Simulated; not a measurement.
# GeBr5: what a guessed cell relaxes into, part 4 of 4

The task: take a trial cell of GeBr5 to zero force and stress.

DFT PBE, scalar-relativistic, plane waves, PAW. Earlier steps stand in the parts before.

## (5) Changed: mp_grid.grid [9, 9, 9], occupations.method fermi_dirac, occupations.width 0.3

input.yaml reads:

```yaml
crystal:
  lattice:
    - [3.0803805709, 1.7784585518, 9.1657197611]
    - [-3.0803805709, 1.7784585518, 9.1657197611]
    - [0.0, -3.5569171036, 9.1657197611]
  atoms:
    - { symbol: Ge, position: [0.0, 0.0, 0.0] }
    - { symbol: Br, position: [0.5422725432, 0.5422725432, 0.5422725432] }
    - { symbol: Br, position: [0.4577274568, 0.4577274568, 0.4577274568] }
    - { symbol: Br, position: [0.5, 0.5, 0.0] }
    - { symbol: Br, position: [0.0, 0.5, 0.5] }
    - { symbol: Br, position: [0.5, 0.0, 0.5] }
basis:
  ecutwfc: 420
kpoints:
  mp_grid: { grid: [9, 9, 9] }
hamiltonian:
  xc: pbe
scf:
  occupations: { method: fermi_dirac, width: 0.3 }
output:
  forces: true
  eigenvalues: true
  stress: true
```

Started as:

```
$ dft run input.yaml --threads 1 --pin off --max-ram 2560MiB --backend cpu --events-out ev --progress --plain --runs-dir out
```

Log (excerpt; [...] marks lines left out):

```text
Warning: RAYON_NUM_THREADS=1 ignored (pool sized by the plan → 1); use --threads N
[...]
band count auto-derived: 36 (N_el = 49.0; filled up to band 25; 31 by the electrons, moments and atoms)
[...]
Pseudopotentials: kind: paw
Pseudopotential: Ge, paw, valence charge 14, recommended cutoff 420 eV (normal), Ge.paw
Pseudopotential: Br, paw, valence charge 7, recommended cutoff 420 eV (normal), Br.paw
Functional definition: PBE
[...]
  atom   3  Br    -0.00000000    -0.00000000    -0.16262930
  atom   4  Br     0.00000000     0.00000000     0.00000000
  atom   5  Br     0.00000000     0.00000000    -0.00000000
  atom   6  Br    -0.00000000    -0.00000000     0.00000000
[...]
--- Stress (GPa, compression-positive) ---
        0.264585      -0.000000      -0.000000
       -0.000000       0.264585       0.000000
       -0.000000       0.000000       0.202492
  P = ⅓ Tr σ = 0.2439 GPa (2.439 kbar)
--- Band table (eV; the first three rows and the last of 85) ---
[...]
```

Run time: 18 s. Hardware: 1 thread of AMD EPYC 9R45 (Zen 5), shared host; peak memory 0.94 GiB.

```tsv
run	ending	energy change	pressure (GPa)	gap (eV)	force (eV/Å)	cycles	time
step 4	converged	0	0.0	0.00	0.00	-	57 s
variant	converged	-4.3 meV/atom (σ→0)	0.2	0.00	0.16	7	18 s
```

Changing the k-point mesh and smearing moves the energy by -4.3 meV/atom (σ→0 values), and the largest force goes from 0.00 to 0.16 eV/Å. More than one kind of setting changed, and this run alone doesn't tell their shares apart. The variant is not converged in its settings.

## (6) Results

What follows sums up all 4 parts. Changes of volume or cell count from the first structure of part 1.

```
                              quantity                                                                        value
symmetry at the end (tolerance 0.05 Å)                                                   space group R-3m (No. 166)
                     conventional cell  a = 6.161 Å, b = 6.161 Å, c = 27.497 Å, α = 90.00°, β = 90.00°, γ = 120.00°
                                volume                                                                50.21 Å³/atom
              energy over the elements                                                                +0.22 eV/atom
                       gap on the mesh                                                                 none (metal)
```

The space group R-3m (No. 166) is kept, and the volume per atom grows by 46.9 % from the first guess. With a positive formation energy it can't be a ground state. No finished test with a distortion of lower symmetry is shown, so the end may be a saddle point. Spin polarisation is off in the runs that give these values; a magnetic solution could lie lower.
